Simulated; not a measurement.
# Mg2Cl: a trial structure relaxed

The task: take a trial cell of Mg2Cl to zero force and stress.

Computed with an electronic-structure code (DFT PBE, scalar-relativistic, plane waves, PAW, unless a step's input says otherwise).

## 1. Starting point

Symmetry: P6/mmm, No. 191, hexagonal system. Conventional cell: a = 5.618 Å, b = 5.618 Å, c = 14.000 Å, α = 90.00°, β = 90.00°, γ = 120.00°. Mg (site symmetry -6m2) has 3 Cl at 3.24 Å and 3 Mg at 3.24 Å as nearest neighbours. Cl (site symmetry 6/mmm) has 6 Mg at 3.24 Å as nearest neighbours.

Coordinates:

```
Mg Cl
1.0
     5.61816    0.00000    0.00000
    -2.80908    4.86547    0.00000
     0.00000    0.00000   14.00000
Mg Cl
2 1
Direct
  0.66667 0.33333 0.50000
  0.33333 0.66667 0.50000
  0.00000 0.00000 0.50000
```

The cell is invented: random sheet by layer group and Wyckoff sites. The dimensions are guesses.

It is a sheet, periodic along a and b, with vacuum along c; volumes and pressures of the box carry no meaning, and space groups named for it are those of the box.

## 2. A first look at the guess

input.yaml

```yaml
crystal:
  lattice:
    - [5.618161, 0.0, 0.0]
    - [-2.80908, 4.86547, 0.0]
    - [0.0, 0.0, 14.0]
  atoms:
    - { symbol: Mg, position: [0.66666667, 0.33333333, 0.5] }
    - { symbol: Mg, position: [0.33333333, 0.66666667, 0.5] }
    - { symbol: Cl, position: [0.0, 0.0, 0.5] }
  periodic: [true, true, false]
basis:
  ecutwfc: 420
kpoints:
  mp_grid: { grid: [6, 6, 1] }
hamiltonian:
  xc: pbe
scf:
  occupations: { method: gaussian, width: 0.1 }
  lower_state_search: "off"
output:
  forces: true
  stress: true
  eigenvalues: true
```

Run with:

```
$ dft run input.yaml --threads 1 --pin off --max-ram 2048MiB --backend cpu --events-out ev --progress --plain --runs-dir out
```

What it wrote, cut to the lines that bear on the results:

```text
Warning: crystal.periodic: the lattice vector that does not repeat stood 0.000° off the slab's normal, 14.000 Å along it as the deck builds it. The run solves the slab on a vector along the normal, 23.800 Å long, with every atom where it was (on the deck's vector they left 14.00 Å outside [...]
Warning: RAYON_NUM_THREADS=1 ignored (pool sized by the plan → 1); use --threads N
[...]
Pseudopotentials: kind: paw
Pseudopotential: Mg, paw, valence charge 10, recommended cutoff 420 eV (normal), Mg.paw
Pseudopotential: Cl, paw, valence charge 7, recommended cutoff 420 eV (normal), Cl.paw
Functional definition: PBE
[...]
Crystal: 3 atoms, lattice volume = 650.573 Å³
Basis set: ecut = 420 eV, 12727 PW (Γ), exchange–correlation on 80×80×320 points (8 copies of the dense FFT grid, shifted against one another)
Bands: 18, of which v1, the nominal top of the filled ones, is band 14 counted from 1 (13 counted from 0)
Symmetry: 24 space group operations
Space group: P6/mmm (ITA 191), of the structure as read, at distance tolerance 8.7e-5 Å
k-points: 7 of 36
[...]
SCF iter   1: F=—  HF=-4926.870490 eV  |F-HF|=—  |Δ(HF+E_count)|=         —  Δρ=1.65e-3  dr2=2.39e-2  ethr=1.77e-3  ⟨swp⟩=9.3  Hψ=859  notcnv=0
[...]
SCF iter   6: F=-4926.872850 eV  HF=-4926.872850 eV  |F-HF|=3.90e-8  |Δ(HF+E_count)|=   1.91e-7  Δρ=2.05e-6  dr2=3.75e-8  ethr=3.70e-10  ⟨swp⟩=12.6  Hψ=724  notcnv=0
[...]
SCF converged after 6 iterations
Free energy (F): -4926.872850 eV
[...]
E sigma→0 (E₀):  -4926.868220 eV
Entropy (-TS):   -0.009260 eV (-3.087 meV/atom)
Fermi energy:    -3.777238 eV
[...]
--- Forces (eV/Å), atoms counted from 1 ---
  atom   1  Mg    -0.00000000     0.00000000     0.00000000
  atom   2  Mg     0.00000000    -0.00000000     0.00000000
  atom   3  Cl    -0.00000000     0.00000000     0.00000000
[...]
--- 2D stress c σ (N/m, compression-positive) ---
       -0.680740       0.000000       0.000000
        0.000000      -0.680740       0.000000
        0.000000       0.000000       0.000000
  P = ½ c Tr σ = -0.6807 N/m
--- Band table (eV; the first three rows and the last of 7) ---
  k-point 0: bands = ["-80.4554", "-80.4543", "-47.2502", "-47.2486", "-47.2039", "-47.2039", "-47.1950", "-47.1950", "-18.6005", "-7.2701", "-7.2701", "-6.8203", "-6.5163", "-2.3895", "-2.1086", "-2.1086", "-1.3269", "-0.5474"]
[...]
```

Run time: 5.7 s. Hardware: 1 thread of Arm Neoverse V1, shared host; peak memory 0.59 GiB.

From the probe: largest force 0.00 eV/Å, gap on this mesh none (metal). A guess like this is first relaxed loosely on the coarse mesh.

## 3. Coarse relaxation

input.yaml: that of step 2 with these lines changed.

```diff
@@ -23 +23,6 @@
   eigenvalues: true
+relax:
+  adjacent_minimum: "off"
+  f_tol: 0.04
+  max_steps: 70
+  cell: { stress_2d_tol: 0.16 }
```

Run with:

```
$ dft run input.yaml --threads 1 --pin off --max-ram 2048MiB --backend cpu --events-out ev --progress --plain --runs-dir out
```

What it wrote:

```text
Warning: crystal.periodic: the lattice vector that does not repeat stood 0.000° off the slab's normal, 14.000 Å along it as the deck builds it. The run solves the slab on a vector along the normal, 23.800 Å long, with every atom where it was (on the deck's vector they left 14.00 Å outside them, and the widest stretch free of ions among them is 0.00 Å). A fractional position that the run reports is one of the run's cell, which starts as this one, and not of the deck's: it goes into a deck with that cell's vectors. The slab on that cell runs as it stands in a deck that lists each atom with its symbol and moment, types crystal.periodic and leaves out crystal.checkpoint, crystal.saddle_side, crystal.structure_sha256, crystal.space_group, crystal.setting, crystal.reduce_to_primitive, crystal.supercell, crystal.defects and each atom's wyckoff. Where those keys changed the vectors of the plane, lay the indices of each lattice_plane and lattice_line anew on these rows. Along the normal they count this vector already. An outside_sphere can name other atoms there (type this run's as sites). In the order of the run's atom list the slab is: crystal.lattice: [[5.618161, 0.0, 0.0], [-2.80908, 4.86547, 0.0], [0.0, -0.0, 23.8]]; position: [0.66666667, 0.33333333, 0.29411764705882354]; position: [0.3333333300000001, 0.66666667, 0.29411764705882354]; position: [0.0, 0.0, 0.29411764705882354];
Warning: RAYON_NUM_THREADS=1 ignored (pool sized by the plan → 1); use --threads N
crystal.periodic: the lattice vector that does not repeat stood 0.000° off the slab's normal, 14.000 Å along it as the deck builds it. The run solves the slab on a vector along the normal, 23.800 Å long, with every atom where it was (on the deck's vector they left 14.00 Å outside them, and the widest stretch free of ions among them is 0.00 Å). A fractional position that the run reports is one of the run's cell, which starts as this one, and not of the deck's: it goes into a deck with that cell's vectors. The slab on that cell runs as it stands in a deck that lists each atom with its symbol and moment, types crystal.periodic and leaves out crystal.checkpoint, crystal.saddle_side, crystal.structure_sha256, crystal.space_group, crystal.setting, crystal.reduce_to_primitive, crystal.supercell, crystal.defects and each atom's wyckoff. Where those keys changed the vectors of the plane, lay the indices of each lattice_plane and lattice_line anew on these rows. Along the normal they count this vector already. An outside_sphere can name other atoms there (type this run's as sites). In the order of the run's atom list the slab is: crystal.lattice: [[5.618161, 0.0, 0.0], [-2.80908, 4.86547, 0.0], [0.0, -0.0, 23.8]]; position: [0.66666667, 0.33333333, 0.29411764705882354]; position: [0.3333333300000001, 0.66666667, 0.29411764705882354]; position: [0.0, 0.0, 0.29411764705882354];
Engine: dft, aarch64-unknown-linux-gnu
[... 4 set-up lines as earlier in the session ...]
  parameter kappa = 0.804
  parameter beta = 0.06672455060314922
  exchange = pbe_x(kappa = kappa, mu = beta*pi^2/3)
  correlation = pbe_c(beta = beta)
Crystal: 3 atoms, lattice volume = 650.573 Å³
Basis set: ecut = 420 eV, 12727 PW (Γ), exchange–correlation on 80×80×320 points (8 copies of the dense FFT grid, shifted against one another)
Bands: 18, of which v1, the nominal top of the filled ones, is band 14 counted from 1 (13 counted from 0)
[... 2 set-up lines as earlier in the session ...]
k-points: 7 of 36
Non-local potential: Mg, projectors of the file, l = 0: 3, l = 1: 2, l = 2: 1
Non-local potential: Cl, projectors of the file, l = 0: 2, l = 1: 2, l = 2: 2
PAW form: soft (Blöchl's): semilocal exchange-correlation on the pseudo side does not see the compensation charge
PAW one-centre angular grid: Mg, 110 points (default); XC on 64 Gauss nodes
PAW one-centre angular grid: Cl, 110 points (default); XC on 64 Gauss nodes
Initial density: superposition of atomic densities (neutral atoms: chi_scale 0, normalization atom), corrected by the library's trained network
Initial wavefunctions: pseudopotential atomic-orbital guess
Functional: x = pbe(κ = 0.804, μ = 0.2195149727645171), c = pbe(β = 0.06672455060314922)
SCF iter   1: F=—  HF=-4926.870490 eV  |F-HF|=—  |Δ(HF+E_count)|=         —  Δρ=1.65e-3  dr2=2.39e-2  ethr=1.77e-3  ⟨swp⟩=9.3  Hψ=859  notcnv=0
preconditioner: auto → LDOS  [insulator: Δε(μ)=0.211 eV  Ē_g=5.209 eV  σ=0.100 eV  W_gap=0.78  n_scr=54 (ndim 8)  ℏωp=4.4 eV  f_vac=0.785  D(μ)=1.75/eV (n_scr^D=4)  ε∞_Penn≈1.7  β→1.0]
SCF iter   2: F=—  HF=-4926.871899 eV  |F-HF|=—  |Δ(HF+E_count)|=   1.41e-3  Δρ=3.45e-4  dr2=8.65e-4  ethr=8.85e-5  ⟨swp⟩=2.1  Hψ=251  notcnv=0  defer=2
SCF iter   3: F=—  HF=-4926.872695 eV  |F-HF|=—  |Δ(HF+E_count)|=   7.96e-4  Δρ=1.16e-4  dr2=1.08e-4  ethr=3.20e-6  ⟨swp⟩=2.9  Hψ=208  notcnv=0  defer=2
SCF iter   4: F=—  HF=-4926.872777 eV  |F-HF|=—  |Δ(HF+E_count)|=   8.21e-5  Δρ=3.31e-5  dr2=1.09e-5  ethr=4.02e-7  ⟨swp⟩=2.3  Hψ=170  notcnv=0  defer=2
SCF iter   5: F=—  HF=-4926.872850 eV  |F-HF|=—  |Δ(HF+E_count)|=   7.28e-5  Δρ=6.83e-6  dr2=2.49e-7  ethr=4.05e-8  ⟨swp⟩=3.4  Hψ=255  notcnv=0  defer=1
SCF iter   6: F=-4926.872850 eV  HF=-4926.872850 eV  |F-HF|=3.89e-8  |Δ(HF+E_count)|=   1.92e-7  Δρ=2.06e-6  dr2=3.76e-8  ethr=3.70e-10  ⟨swp⟩=12.6  Hψ=724  notcnv=0
SCF 1 converged in 6 iterations: F = -4926.872850 eV  dr2 = 3.76e-8
relax step   1: F+E_penalty+E_count = -4926.87285020 eV  Δ(F+E_penalty+E_count) = +0.000e0 eV  max|allowed force component| = 1.665e-16 eV/Å  Δτ_max = 0.0000 Å  P = -0.681 N/m  Ω = 650.573 Å³  fix = [c, alpha, beta]  reactions: c -0.000 N/m  (6 SCF iters, dr2 threshold 1.00e-7 eV, accepted)
Crystal: 3 atoms, lattice volume = 639.288 Å³
Basis set: ecut = 420 eV, 12487 PW (Γ), exchange–correlation on 80×80×320 points (8 copies of the dense FFT grid, shifted against one another)
Initial density: handed on by an earlier stage of this run
Initial wavefunctions: those handed on with the density
iter 1 solved again at ethr=8.27e-7 eV; its pass at ethr=3.10e-3 eV (dr2=2.23e-4 eV) is discarded
SCF iter   1: F=—  HF=-4926.890569 eV  |F-HF|=—  |Δ(HF+E_count)|=         —  Δρ=1.15e-4  dr2=2.78e-4  ethr=8.27e-7  ⟨swp⟩=3.1  Hψ=869  notcnv=0
preconditioner: auto → LDOS  [insulator: Δε(μ)=0.201 eV  Ē_g=5.257 eV  σ=0.100 eV  W_gap=0.77  n_scr=54 (ndim 8)  ℏωp=4.4 eV  f_vac=0.786  D(μ)=1.95/eV (n_scr^D=4)  ε∞_Penn≈1.7  β→1.0]
SCF iter   2: F=—  HF=-4926.890515 eV  |F-HF|=—  |Δ(HF+E_count)|=   5.42e-5  Δρ=5.89e-5  dr2=2.92e-5  ethr=8.27e-7  ⟨swp⟩=2.0  Hψ=165  notcnv=0
SCF iter   3: F=—  HF=-4926.890517 eV  |F-HF|=—  |Δ(HF+E_count)|=   1.96e-6  Δρ=2.30e-5  dr2=8.18e-6  ethr=1.08e-7  ⟨swp⟩=2.0  Hψ=142  notcnv=0
SCF iter   4: F=-4926.890516 eV  HF=-4926.890516 eV  |F-HF|=2.25e-7  |Δ(HF+E_count)|=   1.26e-6  Δρ=3.97e-6  dr2=1.26e-7  ethr=1.11e-9  ⟨swp⟩=8.4  Hψ=706  notcnv=0
SCF 2 converged in 4 iterations: F = -4926.890516 eV  dr2 = 1.26e-7
relax step   2: F+E_penalty+E_count = -4926.89051587 eV  Δ(F+E_penalty+E_count) = -1.767e-2 eV  max|allowed force component| = 1.850e-16 eV/Å  Δτ_max = 0.0000 Å  P = -0.508 N/m  Ω = 639.288 Å³  energy of the carried Pulay correction = +2.092e-5 eV  fix = [c, alpha, beta]  reactions: c -0.000 N/m  (4 SCF iters, dr2 threshold 3.00e-7 eV, accepted)
Crystal: 3 atoms, lattice volume = 607.657 Å³
Basis set: ecut = 420 eV, 11869 PW (Γ), exchange–correlation on 80×80×320 points (8 copies of the dense FFT grid, shifted against one another)
iter 1 solved again at ethr=8.21e-6 eV; its pass at ethr=3.10e-3 eV (dr2=2.22e-3 eV) is discarded
SCF iter   1: F=—  HF=-4926.910037 eV  |F-HF|=—  |Δ(HF+E_count)|=         —  Δρ=3.69e-4  dr2=2.71e-3  ethr=8.21e-6  ⟨swp⟩=3.1  Hψ=854  notcnv=0
preconditioner: auto → LDOS  [insulator: Δε(μ)=0.166 eV  Ē_g=5.441 eV  σ=0.100 eV  W_gap=0.71  n_scr=54 (ndim 8)  ℏωp=4.5 eV  f_vac=0.787  D(μ)=2.36/eV (n_scr^D=6)  ε∞_Penn≈1.7  β→1.0]
SCF iter   2: F=—  HF=-4926.909069 eV  |F-HF|=—  |Δ(HF+E_count)|=   9.68e-4  Δρ=2.10e-4  dr2=4.04e-4  ethr=8.21e-6  ⟨swp⟩=2.0  Hψ=165  notcnv=0
SCF iter   3: F=—  HF=-4926.909038 eV  |F-HF|=—  |Δ(HF+E_count)|=   3.11e-5  Δρ=8.92e-5  dr2=1.29e-4  ethr=1.50e-6  ⟨swp⟩=1.4  Hψ=137  notcnv=0
SCF iter   4: F=—  HF=-4926.909064 eV  |F-HF|=—  |Δ(HF+E_count)|=   2.67e-5  Δρ=1.56e-5  dr2=2.23e-6  ethr=4.77e-7  ⟨swp⟩=2.0  Hψ=158  notcnv=0
iter 5 did not close the SCF: its close was put off until two iterations running show no level that it waits for move by more than its bar (scf_convergence_deferred on its scf_iter line)
SCF iter   5: F=-4926.909066 eV  HF=-4926.909065 eV  |F-HF|=2.51e-7  |Δ(HF+E_count)|=   1.09e-6  Δρ=3.69e-6  dr2=1.03e-7  ethr=1.11e-9  ⟨swp⟩=12.1  Hψ=736  notcnv=0
iter 6 did not close the SCF: its close was put off until two iterations running show no level that it waits for move by more than its bar (scf_convergence_deferred on its scf_iter line)
SCF iter   6: F=-4926.909066 eV  HF=-4926.909066 eV  |F-HF|=1.31e-8  |Δ(HF+E_count)|=   2.74e-7  Δρ=6.64e-7  dr2=4.17e-9  ethr=3.83e-10  ⟨swp⟩=4.3  Hψ=493  notcnv=0
SCF iter   7: F=-4926.909066 eV  HF=-4926.909066 eV  |F-HF|=5.07e-10  |Δ(HF+E_count)|=   1.31e-8  Δρ=2.45e-7  dr2=4.06e-10  ethr=1.54e-11  ⟨swp⟩=1.4  Hψ=399  notcnv=0
SCF 3 converged in 7 iterations: F = -4926.909066 eV  dr2 = 4.06e-10
relax step   3: F+E_penalty+E_count = -4926.90906578 eV  Δ(F+E_penalty+E_count) = -1.855e-2 eV  max|allowed force component| = 1.049e-16 eV/Å  Δτ_max = 0.0000 Å  P = +0.094 N/m  Ω = 607.657 Å³  energy of the carried Pulay correction = +8.158e-5 eV  fix = [c, alpha, beta]  reactions: c +0.000 N/m  (7 SCF iters, dr2 threshold 3.00e-7 eV, accepted)
Initial wavefunctions: pseudopotential atomic-orbital guess (no wavefunctions were taken with the density)
iter 1 solved again at ethr=7.36e-6 eV; its pass at ethr=3.10e-3 eV (dr2=1.99e-3 eV) is discarded
SCF iter   1: F=—  HF=-4926.908909 eV  |F-HF|=—  |Δ(HF+E_count)|=         —  Δρ=5.74e-6  dr2=4.33e-8  ethr=7.36e-6  ⟨swp⟩=3.4  Hψ=1159  notcnv=0
eigensolver tolerance schedule: the retry pair's looser diagonalisation over-reported the residual by 45965.22 of it (diagonalisation noise at an unbounded share of the residual, at the tolerance the schedule requests for it); recorded, not acted on — ethr = c·dr2/N_el stays at c = 1.0e-1
preconditioner: auto → LDOS  [insulator: Δε(μ)=0.179 eV  Ē_g=5.457 eV  σ=0.100 eV  W_gap=0.73  n_scr=54 (ndim 8)  ℏωp=4.5 eV  f_vac=0.787  D(μ)=2.21/eV (n_scr^D=6)  ε∞_Penn≈1.7  β→1.0]
SCF iter   2: F=—  HF=-4926.908989 eV  |F-HF|=—  |Δ(HF+E_count)|=   7.98e-5  Δρ=2.92e-6  dr2=3.26e-8  ethr=1.60e-10  ⟨swp⟩=5.1  Hψ=395  notcnv=0
SCF iter   3: F=—  HF=-4926.908989 eV  |F-HF|=—  |Δ(HF+E_count)|=   8.76e-9  Δρ=8.66e-7  dr2=2.80e-9  ethr=1.21e-10  ⟨swp⟩=3.0  Hψ=250  notcnv=0
SCF iter   4: F=—  HF=-4926.908989 eV  |F-HF|=—  |Δ(HF+E_count)|=  2.71e-10  Δρ=2.90e-7  dr2=3.51e-10  ethr=1.04e-11  ⟨swp⟩=2.0  Hψ=165  notcnv=0
SCF iter   5: F=-4926.908989 eV  HF=-4926.908989 eV  |F-HF|=2.76e-10  |Δ(HF+E_count)|=  7.24e-10  Δρ=4.06e-8  dr2=6.40e-12  ethr=1.14e-12  ⟨swp⟩=11.0  Hψ=609  notcnv=0
SCF 4 converged in 5 iterations: F = -4926.908989 eV  dr2 = 6.40e-12
relax step   4: F+E_penalty+E_count = -4926.90898906 eV  Δ(F+E_penalty+E_count) = +7.671e-5 eV  max|allowed force component| = 1.234e-16 eV/Å  Δτ_max = 0.0000 Å  P = +0.094 N/m  Ω = 607.657 Å³  fix = [c, alpha, beta]  reactions: c +0.000 N/m  stress off target by 9.36e-2 N/m on what of the cell is left free  SCF on the basis re-selected at this cell (its energy is not comparable with the rows above)  (5 SCF iters)
basis re-selected at this cell: Δ(F+E_penalty+E_count) = +7.671e-5 eV, ΔP = -0.000 N/m vs the last step (what re-selecting the basis moved, of the pressure what is left beyond the Pulay correction that the steps carried, after the strain that the cell walked since its last selection, with what the two solves' SCF thresholds leave and, on support functions, any second-order correction that the steps lacked; it is no measure of the basis error at this ecutwfc). This SCF's stress stands 9.36e-2 N/m from its target on what of the cell is left free (relax.cell.stress_2d_tol is 1.60e-1 N/m) and its largest allowed force component is 1.23e-16 eV/Å (relax.f_tol is 4.00e-2 eV/Å): within both
SCF converged after 5 iterations
Free energy (F): -4926.908989 eV
Harris-Foulkes:  -4926.908989 eV  (|F-HF|=2.76e-10)
Internal energy: -4926.897942 eV  (E = F + TS)
E sigma→0 (E₀):  -4926.903465 eV
Entropy (-TS):   -0.011047 eV (-3.682 meV/atom)
Fermi energy:    -3.612347 eV
--- Per-component energies (eV) ---
  E_band       = -983.252296
  E_kinetic    = 307.795234
  E_local      = -17460.371321  (includes V_loc(G=0)·N_el)
  E_nonlocal   = 222.512938
  E_hartree    = 8098.108213
  E_xc         = -161.170140
  E_vxc        = -191.542074  (∫ρ·V_xc dr)
  E_paw        = -1246.370990  (= ΣΔE_a)
  E_vpaw       = -57.863546  (= ΣTr[D̂ρ^β])
  E_aug_tail   = 0.000086  (compensation charges beyond the density's cutoff)
  E_ewald      = 5312.598039
  E_smearing   = -0.011047  (= −TS)
  E_closure    = 0.000000  (closes the sum)
  Σ components = -4926.908989   (vs F -4926.908989, Δ=0.00e0)
--- Forces (eV/Å), atoms counted from 1 ---
  atom   1  Mg    -0.00000000     0.00000000     0.00000000
  atom   2  Mg     0.00000000    -0.00000000     0.00000000
  atom   3  Cl     0.00000000    -0.00000000     0.00000000
  max |Σ_I F_I| component: 1.85e-17 eV/Å
--- 2D stress c σ (N/m, compression-positive) ---
        0.093643       0.000000       0.000000
        0.000000       0.093643       0.000000
        0.000000       0.000000       0.000000
  P = ½ c Tr σ = 0.0936 N/m
--- Band table (eV; the first three rows and the last of 7) ---
  k-point 0: bands = ["-80.2857", "-80.2839", "-47.0802", "-47.0777", "-47.0364", "-47.0364", "-47.0231", "-47.0231", "-18.8747", "-7.5669", "-7.5669", "-7.0846", "-6.5412", "-2.3881", "-2.0603", "-2.0603", "-0.8278", "-0.5963"]
  k-point 1: bands = ["-80.2856", "-80.2840", "-47.0801", "-47.0779", "-47.0366", "-47.0357", "-47.0238", "-47.0229", "-18.8691", "-7.9469", "-7.6102", "-7.0557", "-5.9654", "-2.8507", "-2.3408", "-1.8208", "-0.4029", "0.2928"]
  k-point 2: bands = ["-80.2853", "-80.2843", "-47.0797", "-47.0782", "-47.0371", "-47.0340", "-47.0255", "-47.0225", "-18.8578", "-8.3581", "-7.6920", "-6.9960", "-5.1084", "-3.5604", "-2.1899", "-1.2630", "-0.1545", "0.1689"]
  k-point 6: bands = ["-80.2848", "-80.2848", "-47.0790", "-47.0790", "-47.0377", "-47.0298", "-47.0298", "-47.0219", "-18.8494", "-8.2265", "-8.2265", "-6.9508", "-3.8259", "-3.8259", "-2.3333", "-1.5166", "-1.5166", "1.3370"]
--- Relaxed structure (3 steps of the walk, 3 accepted, 1 SCFs on fresh bases) ---
  F+E_penalty+E_count = -4926.90898906 eV   max|allowed force component| = 1.234e-16 eV/Å   (the final SCF, on the basis selected at the relaxed cell)
  cell:  # Å, volume = 607.6569 Å³
    - [5.42969489850448, -2.789912800481994e-7, 0.0]
    - [-2.7148472076387042, 4.70225385639929, 0.0]
    - [0.0, 0.0, 23.8]
  atoms:
    - { symbol: Mg, position: [0.666666666666667, 0.33333333333333337, 0.29411764705882354] }
    - { symbol: Mg, position: [0.3333333333333335, 0.6666666666666667, 0.29411764705882354] }
    - { symbol: Cl, position: [-4.432857358298872e-35, 1.6273271667221092e-34, 0.29411764705882354] }
```

Wall time 25 s (1 thread of Arm Neoverse V1, shared host); peak memory 0.61 GiB.

Relaxation path:

```csv
step,energy from step 1 (eV/cell),largest force component (eV/Å),area (Å²)
1,0.0000,0.0000,27.335
2,-0.0177,0.0000,26.861
3,-0.0362,0.0000,25.532
4,-0.0361,0.0000,25.532
```

Step 1 is the start. The plane-wave basis is chosen anew at step 4, where the geometry repeats and the energy can jump. The program itself set the box along c to 23.8 Å, to cut off the images.

```csv
,before,after
a (Å),5.618,5.430
b (Å),5.618,5.430
γ (°),120.0,120.0
area (Å²/atom),9.11,8.51
thickness between outermost nuclei (Å),0.00,0.00
shortest distance (Å),3.244,3.135
layer group,p6/mmm (No. 80),p6/mmm (No. 80)
```

(Continued in part 2 of 2.)
